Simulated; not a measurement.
# Ta3Sb4: a trial structure relaxed

The task: take a trial cell of Ta3Sb4 to zero force and stress.

Method: DFT PBE, scalar-relativistic, plane waves, PAW.

**1. The structure to begin with**

It takes space group P-43m (No. 215, cubic). Conventional cell: a = 6.603 Å, b = 6.603 Å, c = 6.603 Å, α = 90.00°, β = 90.00°, γ = 90.00°. Ta (site symmetry -42m) is surrounded by 4 Sb at 2.86 Å. Sb (site symmetry 3m) is surrounded by 3 Ta at 2.86 Å.

Structure file:

```
CELL_PARAMETERS angstrom
6.60315 0.00000 0.00000
0.00000 6.60315 0.00000
0.00000 0.00000 6.60315
ATOMIC_POSITIONS crystal
Ta 0.00000 0.00000 0.50000
Ta 0.00000 0.50000 0.00000
Ta 0.50000 0.00000 0.00000
Sb 0.25000 0.25000 0.25000
Sb 0.25000 0.75000 0.75000
Sb 0.75000 0.25000 0.75000
Sb 0.75000 0.75000 0.25000
```

A structure generator made this guess: ordered vacancies on the cation sites of zinc blende (P-43m, No. 215). Its size is a rough estimate.

**2. A first look at the guess**

The input, input.yaml:

```yaml
crystal:
  lattice:
    - [6.60315255, 0.0, 0.0]
    - [0.0, 6.60315255, 0.0]
    - [0.0, 0.0, 6.60315255]
  atoms:
    - { symbol: Ta, position: [0.0, 0.0, 0.5] }
    - { symbol: Ta, position: [0.0, 0.5, 0.0] }
    - { symbol: Ta, position: [0.5, 0.0, 0.0] }
    - { symbol: Sb, position: [0.25, 0.25, 0.25] }
    - { symbol: Sb, position: [0.25, 0.75, 0.75] }
    - { symbol: Sb, position: [0.75, 0.25, 0.75] }
    - { symbol: Sb, position: [0.75, 0.75, 0.25] }
basis:
  ecutwfc: 420
kpoints:
  mp_grid: { grid: [4, 4, 4] }
hamiltonian:
  xc: pbe
scf:
  occupations: { method: gaussian, width: 0.1 }
  lower_state_search: "off"
output:
  forces: true
  stress: true
  eigenvalues: true
```

The run is started by

```console
dft run input.yaml --threads 1 --pin off --max-ram 2048MiB --backend cpu --events-out ev --progress --plain --runs-dir out
```

What it wrote, cut to the lines that bear on the results:

```text
Warning: RAYON_NUM_THREADS=1 ignored (pool sized by the plan → 1); use --threads N
[...]
Pseudopotentials: kind: paw
Pseudopotential: Ta, paw, valence charge 13, recommended cutoff 420 eV (normal), Ta.paw
Pseudopotential: Sb, paw, valence charge 15, recommended cutoff 420 eV (normal), Sb.paw
Functional definition: PBE
[...]
Crystal: 7 atoms, lattice volume = 287.908 Å³
Basis set: ecut = 420 eV, 5575 PW (Γ), exchange–correlation on 90×90×90 points (8 copies of the dense FFT grid, shifted against one another)
Bands: 60, of which v1, the nominal top of the filled ones, is band 50 counted from 1 (49 counted from 0)
Symmetry: 24 space group operations
Space group: P-43m (ITA 215), of the structure as read, at distance tolerance 6.6e-5 Å
[...]
Free energy (F): -55726.728001 eV
[...]
E sigma→0 (E₀):  -55726.686399 eV
Entropy (-TS):   -0.083203 eV (-11.886 meV/atom)
Fermi energy:    6.129089 eV
[...]
--- Forces (eV/Å), atoms counted from 1 ---
  atom   1  Ta     0.00000000     0.00000000     0.00000000
  atom   2  Ta     0.00000000    -0.00000000    -0.00000000
  atom   3  Ta     0.00000000    -0.00000000     0.00000000
  atom   4  Sb    -0.40302466    -0.40302466    -0.40302466
  atom   5  Sb    -0.40302466     0.40302466     0.40302466
  atom   6  Sb     0.40302466    -0.40302466     0.40302466
  atom   7  Sb     0.40302466     0.40302466    -0.40302466
[...]
--- Stress (GPa, compression-positive) ---
       -7.154852      -0.000000       0.000000
        0.000000      -7.154852       0.000000
       -0.000000       0.000000      -7.154852
  P = ⅓ Tr σ = -7.1549 GPa (-71.549 kbar)
--- Band table (eV; the first three rows and the last of 10) ---
[...]
```

It took 13 s on 1 thread of Arm Neoverse V1, shared host; peak memory 0.48 GiB.

Read-out: pressure -7.2 GPa, largest force 0.70 eV/Å, gap on this mesh none (metal). A guess like this is first relaxed loosely on the coarse mesh.

**3. Rough relaxation on the coarse mesh**

Edit input.yaml of step 2 so:

```diff
@@ -26 +26,6 @@
   eigenvalues: true
+relax:
+  adjacent_minimum: "off"
+  f_tol: 0.04
+  max_steps: 70
+  cell: { stress_tol: 0.4 }
```

The run is started by

```console
dft run input.yaml --threads 1 --pin off --max-ram 2048MiB --backend cpu --events-out ev --progress --plain --runs-dir out
```

What it wrote:

```text
Warning: RAYON_NUM_THREADS=1 ignored (pool sized by the plan → 1); use --threads N
Engine: dft, aarch64-unknown-linux-gnu
[... 4 set-up lines as earlier in the session ...]
  parameter kappa = 0.804
  parameter beta = 0.06672455060314922
  exchange = pbe_x(kappa = kappa, mu = beta*pi^2/3)
  correlation = pbe_c(beta = beta)
Crystal: 7 atoms, lattice volume = 287.908 Å³
Basis set: ecut = 420 eV, 5575 PW (Γ), exchange–correlation on 90×90×90 points (8 copies of the dense FFT grid, shifted against one another)
Bands: 60, of which v1, the nominal top of the filled ones, is band 50 counted from 1 (49 counted from 0)
[... 2 set-up lines as earlier in the session ...]
k-points: 10 of 64 (time reversal used)
Non-local potential: Ta, projectors of the file, l = 0: 3, l = 1: 2, l = 2: 2, l = 3: 1
Non-local potential: Sb, projectors of the file, l = 0: 2, l = 1: 2, l = 2: 2, l = 3: 2
PAW form: soft (Blöchl's): semilocal exchange-correlation on the pseudo side does not see the compensation charge
PAW one-centre angular grid: Ta, 590 points (default); XC on 64 Gauss nodes
PAW one-centre angular grid: Sb, 590 points (default); XC on 64 Gauss nodes
Initial density: superposition of atomic densities (neutral atoms: chi_scale 0, normalization atom), corrected by the library's trained network
Initial wavefunctions: pseudopotential atomic-orbital guess
Functional: x = pbe(κ = 0.804, μ = 0.2195149727645171), c = pbe(β = 0.06672455060314922)
SCF iter   1: F=—  HF=-55726.737158 eV  |F-HF|=—  |Δ(HF+E_count)|=         —  Δρ=5.61e-3  dr2=1.40e-1  ethr=1.77e-3  ⟨swp⟩=6.6  Hψ=2475  notcnv=0
preconditioner: auto → LDOS  [metal: Δε(μ)=0.015 eV  Ē_g=4.435 eV  σ=0.100 eV  W_gap=0.08  n_scr=56 (ndim 8)  ℏωp=12.9 eV  f_vac=0.092  D(μ)=15.88/eV (n_scr^D=170)  β→1.0]
SCF iter   2: F=—  HF=-55726.728737 eV  |F-HF|=—  |Δ(HF+E_count)|=   8.42e-3  Δρ=1.62e-3  dr2=9.79e-3  ethr=1.41e-4  ⟨swp⟩=2.0  Hψ=890  notcnv=0
SCF iter   3: F=—  HF=-55726.729011 eV  |F-HF|=—  |Δ(HF+E_count)|=   2.74e-4  Δρ=9.92e-4  dr2=5.55e-3  ethr=9.89e-6  ⟨swp⟩=2.0  Hψ=967  notcnv=0
SCF iter   4: F=—  HF=-55726.728184 eV  |F-HF|=—  |Δ(HF+E_count)|=   8.27e-4  Δρ=3.97e-4  dr2=1.01e-3  ethr=5.60e-6  ⟨swp⟩=2.6  Hψ=956  notcnv=0
SCF iter   5: F=—  HF=-55726.728057 eV  |F-HF|=—  |Δ(HF+E_count)|=   1.27e-4  Δρ=1.05e-4  dr2=8.25e-5  ethr=1.02e-6  ⟨swp⟩=2.0  Hψ=679  notcnv=0
SCF iter   6: F=—  HF=-55726.728000 eV  |F-HF|=—  |Δ(HF+E_count)|=   5.71e-5  Δρ=2.05e-5  dr2=1.52e-6  ethr=8.34e-8  ⟨swp⟩=2.0  Hψ=727  notcnv=0
SCF iter   7: F=—  HF=-55726.728001 eV  |F-HF|=—  |Δ(HF+E_count)|=   2.12e-7  Δρ=4.66e-6  dr2=1.06e-7  ethr=1.53e-9  ⟨swp⟩=2.0  Hψ=978  notcnv=0
SCF iter   8: F=-55726.728001 eV  HF=-55726.728001 eV  |F-HF|=1.19e-9  |Δ(HF+E_count)|=   5.03e-8  Δρ=1.39e-6  dr2=8.44e-9  ethr=1.01e-10  ⟨swp⟩=9.8  Hψ=2232  notcnv=0
SCF 1 converged in 8 iterations: F = -55726.728001 eV  dr2 = 8.44e-9
relax step   1: F+E_penalty+E_count = -55726.72800055 eV  Δ(F+E_penalty+E_count) = +0.000e0 eV  max|allowed force component| = 4.030e-1 eV/Å  Δτ_max = 0.0000 Å  P = -7.155 GPa  Ω = 287.908 Å³  (8 SCF iters, dr2 threshold 1.00e-7 eV, accepted)
Crystal: 7 atoms, lattice volume = 247.841 Å³
Basis set: ecut = 420 eV, 4945 PW (Γ), exchange–correlation on 90×90×90 points (8 copies of the dense FFT grid, shifted against one another)
Initial density: handed on by an earlier stage of this run
Initial wavefunctions: those handed on with the density
iter 1 solved again at ethr=1.04e-3 eV; its pass at ethr=3.10e-3 eV (dr2=1.03e0 eV) is discarded
SCF iter   1: F=—  HF=-55727.983874 eV  |F-HF|=—  |Δ(HF+E_count)|=         —  Δρ=1.19e-2  dr2=1.02e0  ethr=1.04e-3  ⟨swp⟩=1.0  Hψ=2889  notcnv=0
preconditioner: auto → LDOS  [metal: Δε(μ)=0.042 eV  Ē_g=4.904 eV  σ=0.100 eV  W_gap=0.23  n_scr=56 (ndim 8)  ℏωp=14.0 eV  f_vac=0.044  D(μ)=12.00/eV (n_scr^D=92)  β→1.0]
SCF iter   2: F=—  HF=-55727.883956 eV  |F-HF|=—  |Δ(HF+E_count)|=   9.99e-2  Δρ=7.98e-3  dr2=3.50e-1  ethr=1.03e-3  ⟨swp⟩=3.4  Hψ=978  notcnv=0
SCF iter   3: F=—  HF=-55727.817391 eV  |F-HF|=—  |Δ(HF+E_count)|=   6.66e-2  Δρ=1.81e-3  dr2=1.88e-2  ethr=3.54e-4  ⟨swp⟩=2.6  Hψ=1154  notcnv=0  defer=15
SCF iter   4: F=—  HF=-55727.814493 eV  |F-HF|=—  |Δ(HF+E_count)|=   2.90e-3  Δρ=6.45e-4  dr2=2.01e-3  ethr=1.90e-5  ⟨swp⟩=2.0  Hψ=950  notcnv=0  defer=15
SCF iter   5: F=—  HF=-55727.814270 eV  |F-HF|=—  |Δ(HF+E_count)|=   2.22e-4  Δρ=1.53e-4  dr2=7.22e-5  ethr=2.03e-6  ⟨swp⟩=2.0  Hψ=961  notcnv=0  defer=15
SCF iter   6: F=—  HF=-55727.814228 eV  |F-HF|=—  |Δ(HF+E_count)|=   4.27e-5  Δρ=4.06e-5  dr2=5.07e-6  ethr=7.30e-8  ⟨swp⟩=2.0  Hψ=966  notcnv=0  defer=15
SCF iter   7: F=-55727.814232 eV  HF=-55727.814232 eV  |F-HF|=1.39e-7  |Δ(HF+E_count)|=   4.38e-6  Δρ=9.49e-6  dr2=2.44e-7  ethr=7.07e-10  ⟨swp⟩=10.9  Hψ=2813  notcnv=0
SCF 2 converged in 7 iterations: F = -55727.814232 eV  dr2 = 2.44e-7
relax step   2: F+E_penalty+E_count = -55727.81423232 eV  Δ(F+E_penalty+E_count) = -1.086e0 eV  max|allowed force component| = 2.358e-1 eV/Å  Δτ_max = 0.0816 Å  P = +0.156 GPa  Ω = 247.841 Å³  energy of the carried Pulay correction = +5.969e-3 eV  (7 SCF iters, dr2 threshold 7.00e-7 eV, accepted)
Crystal: 7 atoms, lattice volume = 234.842 Å³
Basis set: ecut = 420 eV, 4625 PW (Γ), exchange–correlation on 90×90×90 points (8 copies of the dense FFT grid, shifted against one another)
iter 1 solved again at ethr=6.89e-5 eV; its pass at ethr=3.10e-3 eV (dr2=6.82e-2 eV) is discarded
SCF iter   1: F=—  HF=-55728.103873 eV  |F-HF|=—  |Δ(HF+E_count)|=         —  Δρ=5.96e-3  dr2=6.79e-2  ethr=6.89e-5  ⟨swp⟩=1.3  Hψ=3162  notcnv=0
preconditioner: auto → Kerker (q_TF=auto, 2.362 Å⁻¹)  [metal: Δε(μ)=0.043 eV  Ē_g=4.997 eV  σ=0.100 eV  W_gap=0.24  n_scr=56 (ndim 8)  ℏωp=14.3 eV  f_vac=0.004  D(μ)=12.33/eV (n_scr^D=122)]
SCF iter   2: F=—  HF=-55728.097868 eV  |F-HF|=—  |Δ(HF+E_count)|=   6.01e-3  Δρ=3.63e-3  dr2=2.80e-2  ethr=6.86e-5  ⟨swp⟩=1.0  Hψ=600  notcnv=0
SCF iter   3: F=—  HF=-55728.094803 eV  |F-HF|=—  |Δ(HF+E_count)|=   3.07e-3  Δρ=4.70e-4  dr2=8.68e-4  ethr=2.82e-5  ⟨swp⟩=2.0  Hψ=712  notcnv=0
SCF iter   4: F=—  HF=-55728.095026 eV  |F-HF|=—  |Δ(HF+E_count)|=   2.23e-4  Δρ=1.83e-4  dr2=1.94e-4  ethr=8.76e-7  ⟨swp⟩=2.0  Hψ=773  notcnv=0
SCF iter   5: F=—  HF=-55728.095004 eV  |F-HF|=—  |Δ(HF+E_count)|=   2.17e-5  Δρ=7.07e-5  dr2=4.40e-5  ethr=1.96e-7  ⟨swp⟩=3.0  Hψ=1023  notcnv=0
SCF iter   6: F=—  HF=-55728.095008 eV  |F-HF|=—  |Δ(HF+E_count)|=   4.33e-6  Δρ=2.59e-5  dr2=3.36e-6  ethr=4.44e-8  ⟨swp⟩=2.0  Hψ=771  notcnv=0
SCF iter   7: F=-55728.095010 eV  HF=-55728.095010 eV  |F-HF|=6.05e-8  |Δ(HF+E_count)|=   1.39e-6  Δρ=8.17e-6  dr2=2.20e-7  ethr=7.07e-10  ⟨swp⟩=7.4  Hψ=2655  notcnv=0
SCF 3 converged in 7 iterations: F = -55728.095010 eV  dr2 = 2.20e-7
relax step   3: F+E_penalty+E_count = -55728.09500965 eV  Δ(F+E_penalty+E_count) = -2.808e-1 eV  max|allowed force component| = 1.662e-1 eV/Å  Δτ_max = 0.1948 Å  P = -0.529 GPa  Ω = 234.842 Å³  energy of the carried Pulay correction = +8.103e-3 eV  (7 SCF iters, dr2 threshold 7.00e-7 eV, accepted)
[... 12 lines left out ...]
relax step   4: F+E_penalty+E_count = -55728.29734710 eV  Δ(F+E_penalty+E_count) = -2.023e-1 eV  max|allowed force component| = 2.996e-2 eV/Å  Δτ_max = 0.1933 Å  P = -0.730 GPa  Ω = 219.648 Å³  energy of the carried Pulay correction = +1.074e-2 eV  (7 SCF iters, dr2 threshold 7.00e-7 eV, accepted)
[... 12 lines left out ...]
relax step   5: F+E_penalty+E_count = -55728.31398724 eV  Δ(F+E_penalty+E_count) = -1.664e-2 eV  max|allowed force component| = 7.315e-2 eV/Å  Δτ_max = 0.1345 Å  P = +0.174 GPa  Ω = 206.475 Å³  energy of the carried Pulay correction = +1.315e-2 eV  (7 SCF iters, dr2 threshold 7.00e-7 eV, accepted)
[... 11 lines left out ...]
relax step   6: F+E_penalty+E_count = -55728.32748620 eV  Δ(F+E_penalty+E_count) = -1.350e-2 eV  max|allowed force component| = 6.061e-3 eV/Å  Δτ_max = 0.0613 Å  P = -0.033 GPa  Ω = 211.649 Å³  energy of the carried Pulay correction = +1.219e-2 eV  (6 SCF iters, dr2 threshold 3.34e-7 eV, accepted)
Basis set: ecut = 420 eV, 4139 PW (Γ), exchange–correlation on 80×80×80 points (8 copies of the dense FFT grid, shifted against one another)
Initial wavefunctions: pseudopotential atomic-orbital guess (no wavefunctions were taken with the density)
iter 1 solved again at ethr=3.29e-8 eV; its pass at ethr=3.10e-3 eV (dr2=3.25e-5 eV) is discarded
SCF iter   1: F=—  HF=-55728.320013 eV  |F-HF|=—  |Δ(HF+E_count)|=         —  Δρ=1.79e-4  dr2=7.31e-6  ethr=3.29e-8  ⟨swp⟩=4.0  Hψ=4360  notcnv=0
preconditioner: auto → Kerker (q_TF=auto, 2.404 Å⁻¹)  [metal: Δε(μ)=0.017 eV  Ē_g=5.110 eV  σ=0.100 eV  W_gap=0.10  n_scr=56 (ndim 8)  ℏωp=15.1 eV  f_vac=0.000  D(μ)=10.11/eV (n_scr^D=80)]
SCF iter   2: F=—  HF=-55728.320073 eV  |F-HF|=—  |Δ(HF+E_count)|=   6.02e-5  Δρ=9.58e-5  dr2=2.41e-6  ethr=7.39e-9  ⟨swp⟩=2.0  Hψ=732  notcnv=0
SCF iter   3: F=—  HF=-55728.320081 eV  |F-HF|=—  |Δ(HF+E_count)|=   8.31e-6  Δρ=6.04e-6  dr2=8.95e-8  ethr=2.43e-9  ⟨swp⟩=3.0  Hψ=1084  notcnv=0
SCF iter   4: F=—  HF=-55728.320081 eV  |F-HF|=—  |Δ(HF+E_count)|=   3.11e-8  Δρ=2.01e-6  dr2=2.42e-8  ethr=9.04e-11  ⟨swp⟩=2.0  Hψ=748  notcnv=0
iter 5 did not close the SCF: its close was put off for the readings that it lacked (scf_convergence_deferred on its scf_iter line)
SCF iter   5: F=-55728.320081 eV  HF=-55728.320081 eV  |F-HF|=4.73e-10  |Δ(HF+E_count)|=   2.10e-9  Δρ=7.02e-7  dr2=3.08e-9  ethr=2.45e-11  ⟨swp⟩=2.0  Hψ=743  notcnv=0
SCF iter   6: F=-55728.320081 eV  HF=-55728.320081 eV  |F-HF|=7.28e-11  |Δ(HF+E_count)|=  4.00e-10  Δρ=2.11e-7  dr2=2.49e-10  ethr=3.11e-12  ⟨swp⟩=3.2  Hψ=1989  notcnv=0
SCF 7 converged in 6 iterations: F = -55728.320081 eV  dr2 = 2.49e-10
relax step   7: F+E_penalty+E_count = -55728.32008131 eV  Δ(F+E_penalty+E_count) = +7.405e-3 eV  max|allowed force component| = 6.320e-3 eV/Å  Δτ_max = 0.0000 Å  P = -0.055 GPa  Ω = 211.649 Å³  stress off target by 5.53e-2 GPa  SCF on the basis re-selected at this cell (its energy is not comparable with the rows above)  (6 SCF iters)
basis re-selected at this cell: Δ(F+E_penalty+E_count) = +7.405e-3 eV, ΔP = -0.022 GPa vs the last step (what re-selecting the basis moved, of the pressure what is left beyond the Pulay correction that the steps carried, after the strain that the cell walked since its last selection, with what the two solves' SCF thresholds leave and, on support functions, any second-order correction that the steps lacked; it is no measure of the basis error at this ecutwfc). The dense FFT grid was sized anew with the basis: this SCF ran on 40×40×40 points, the steps before it on 45×45×45, so part of this shift can come from that change (see relax.cell in the input reference). This SCF's stress stands 5.53e-2 GPa from its target on what of the cell is left free (relax.cell.stress_tol is 4.00e-1 GPa) and its largest allowed force component is 6.32e-3 eV/Å (relax.f_tol is 4.00e-2 eV/Å): within both
SCF converged after 6 iterations
Free energy (F): -55728.320081 eV
Harris-Foulkes:  -55728.320081 eV  (|F-HF|=7.28e-11)
Internal energy: -55728.269551 eV  (E = F + TS)
E sigma→0 (E₀):  -55728.294816 eV
Entropy (-TS):   -0.050530 eV (-7.219 meV/atom)
Fermi energy:    9.737510 eV
--- Per-component energies (eV) ---
  E_band       = -1349.772792
  E_kinetic    = 1918.561905
  E_local      = -9633.702161  (includes V_loc(G=0)·N_el)
  E_nonlocal   = 1497.272842
  E_hartree    = 4089.828731
  E_xc         = -1201.115330
  E_vxc        = -986.642685  (∫ρ·V_xc dr)
  E_paw        = -43495.811589  (= ΣΔE_a)
  E_vpaw       = -2324.921231  (= ΣTr[D̂ρ^β])
  E_aug_tail   = 0.000426  (compensation charges beyond the density's cutoff)
  E_ewald      = -8903.304375
  E_smearing   = -0.050530  (= −TS)
  E_closure    = 0.000000  (closes the sum)
  Σ components = -55728.320081   (vs F -55728.320081, Δ=0.00e0)
--- Forces (eV/Å), atoms counted from 1 ---
  atom   1  Ta    -0.00000000    -0.00000000     0.00000000
  atom   2  Ta     0.00000000     0.00000000     0.00000000
  atom   3  Ta     0.00000000     0.00000000     0.00000000
  atom   4  Sb     0.00631994     0.00631994     0.00631994
  atom   5  Sb     0.00631994    -0.00631994    -0.00631994
  atom   6  Sb    -0.00631994     0.00631994    -0.00631994
  atom   7  Sb    -0.00631994    -0.00631994     0.00631994
  max |Σ_I F_I| component: 8.24e-17 eV/Å
--- Stress (GPa, compression-positive) ---
       -0.055276       0.000000       0.000000
        0.000000      -0.055276      -0.000000
        0.000000      -0.000000      -0.055276
  P = ⅓ Tr σ = -0.0553 GPa (-0.553 kbar)
--- Band table (eV; the first three rows and the last of 10) ---
  k-point 0: bands = ["-58.8970", "-58.8965", "-58.8965", "-25.4275", "-25.4275", "-25.4275", "-25.3823", "-25.3823", "-25.3823", "-25.3817", "-25.3817", "-25.3817", "-18.6940", "-18.6940", "-18.6928", "-18.6815", "-18.6815", "-18.6815", "-18.6742", "-18.6742", "-18.6742", "-18.6651", "-18.6651", "-18.6651", "-18.6279", "-18.6279", "-18.6239", "-18.6239", "-18.6239", "-18.6189", "-18.6189", "-18.6189", "-0.8926", "1.1139", "1.1139", "1.1139", "5.1636", "5.1636", "5.5894", "7.5393", "7.5393", "7.5393", "8.1987", "8.1987", "8.1987", "8.5705", "8.5705", "8.5705", "9.6127", "9.9547", "9.9547", "10.0416", "10.0416", "10.0416", "10.6618", "10.7334", "10.7334", "11.2023", "11.2023", "11.2023"]
  k-point 1: bands = ["-58.8969", "-58.8966", "-58.8965", "-25.4273", "-25.4273", "-25.4271", "-25.3828", "-25.3827", "-25.3827", "-25.3817", "-25.3815", "-25.3815", "-18.6932", "-18.6910", "-18.6897", "-18.6834", "-18.6834", "-18.6826", "-18.6752", "-18.6725", "-18.6725", "-18.6691", "-18.6651", "-18.6651", "-18.6305", "-18.6268", "-18.6235", "-18.6235", "-18.6218", "-18.6204", "-18.6191", "-18.6191", "-0.6785", "0.7180", "1.1105", "1.1105", "5.4784", "5.4787", "5.8641", "7.1252", "7.5027", "7.5027", "7.6876", "7.8212", "8.2005", "8.2005", "8.5712", "8.5712", "9.1670", "9.8466", "9.8466", "9.9726", "10.1679", "10.2954", "10.5221", "10.7363", "11.4852", "11.7474", "11.7474", "11.8290"]
  k-point 2: bands = ["-58.8968", "-58.8967", "-58.8965", "-25.4271", "-25.4271", "-25.4267", "-25.3832", "-25.3830", "-25.3830", "-25.3817", "-25.3814", "-25.3814", "-18.6925", "-18.6869", "-18.6859", "-18.6848", "-18.6848", "-18.6811", "-18.6775", "-18.6763", "-18.6714", "-18.6714", "-18.6650", "-18.6650", "-18.6322", "-18.6243", "-18.6233", "-18.6231", "-18.6231", "-18.6206", "-18.6193", "-18.6193", "-0.2127", "0.0913", "1.1071", "1.1071", "6.0961", "6.2841", "6.3308", "6.3961", "6.4903", "7.1402", "7.4640", "7.4640", "8.2164", "8.2164", "8.5634", "8.5634", "9.2506", "9.6553", "9.7063", "9.7063", "10.3443", "10.3811", "10.7547", "11.2770", "11.6065", "12.2171", "12.7156", "12.7156"]
  k-point 9: bands = ["-58.8967", "-58.8967", "-58.8967", "-25.4366", "-25.4218", "-25.4218", "-25.3871", "-25.3871", "-25.3871", "-25.3778", "-25.3778", "-25.3778", "-18.6891", "-18.6858", "-18.6858", "-18.6858", "-18.6828", "-18.6828", "-18.6761", "-18.6761", "-18.6761", "-18.6679", "-18.6679", "-18.6679", "-18.6272", "-18.6272", "-18.6272", "-18.6225", "-18.6225", "-18.6190", "-18.6190", "-18.6190", "0.3292", "0.6191", "0.6191", "0.6191", "5.2794", "5.2794", "5.2794", "6.1419", "7.6312", "7.6312", "7.7915", "7.7915", "7.7915", "8.4447", "8.4447", "8.4447", "9.9527", "10.4669", "10.4669", "10.4669", "10.6392", "10.6392", "10.6392", "12.0905", "12.0905", "12.0905", "12.7433", "12.7433"]
--- Relaxed structure (6 steps of the walk, 6 accepted, 1 SCFs on fresh bases) ---
  F+E_penalty+E_count = -55728.32008131 eV   max|allowed force component| = 6.320e-3 eV/Å   (the final SCF, on the basis selected at the relaxed cell)
  cell:  # Å, volume = 211.6487 Å³
    - [5.959436680555175, -2.054325274013051e-33, -6.162976034137751e-33]
    - [-1.7975346147614202e-33, 5.959436680555175, -6.0345807045119366e-33]
    - [-6.676557352641044e-33, -5.520999386008703e-33, 5.959436680555175]
  atoms:
    - { symbol: Ta, position: [6.004832087067463e-19, -1.3510872195901774e-18, 0.5] }
    - { symbol: Ta, position: [6.00483208706746e-19, 0.5, -9.284772604008217e-34] }
    - { symbol: Ta, position: [0.5, -1.3510872195901784e-18, 8.21532235642612e-34] }
    - { symbol: Sb, position: [0.28319634535759475, 0.2831963453575947, 0.2831963453575947] }
    - { symbol: Sb, position: [0.28319634535759475, 0.7168036546424053, 0.7168036546424053] }
    - { symbol: Sb, position: [0.7168036546424053, 0.2831963453575947, 0.7168036546424053] }
    - { symbol: Sb, position: [0.7168036546424053, 0.7168036546424053, 0.28319634535759475] }
```

Run time: 1.8 min. Hardware: 1 thread of Arm Neoverse V1, shared host; peak memory 0.5 GiB.

The steps of the relaxation:

| step | energy from step 1 (eV/cell) | largest force component (eV/Å) | pressure (GPa) | volume (Å³) |
| --- | --- | --- | --- | --- |
| 1 | 0.0000 | 0.4030 | -7.15 | 287.91 |
| 2 | -1.0862 | 0.2358 | 0.16 | 247.84 |
| 3 | -1.3670 | 0.1662 | -0.53 | 234.84 |
| 4 | -1.5693 | 0.0300 | -0.73 | 219.65 |
| 5 | -1.5860 | 0.0732 | 0.17 | 206.48 |
| 6 | -1.5995 | 0.0061 | -0.03 | 211.65 |
| 7 | -1.5921 | 0.0063 | -0.06 | 211.65 |

Step 1 is the start. Step 7 repeats the geometry before it on a plane-wave basis chosen anew for that cell, so its energy need not be comparable with the rows above.

|  | before | after | change |
| --- | --- | --- | --- |
| a (Å) | 6.603 | 5.959 | -9.7 % |
| b (Å) | 6.603 | 5.959 | -9.7 % |
| c (Å) | 6.603 | 5.959 | -9.7 % |
| volume (Å³/atom) | 41.13 | 30.24 | -26.5 % |
| shortest distance (Å) | 2.859 | 2.714 | -5.1 % |
| space group (0.01 Å) | P-43m | P-43m | same |

Forces and stress were held to the start's 24 operations: a distortion of lower symmetry was not tested.

[end of part 1 of 2]
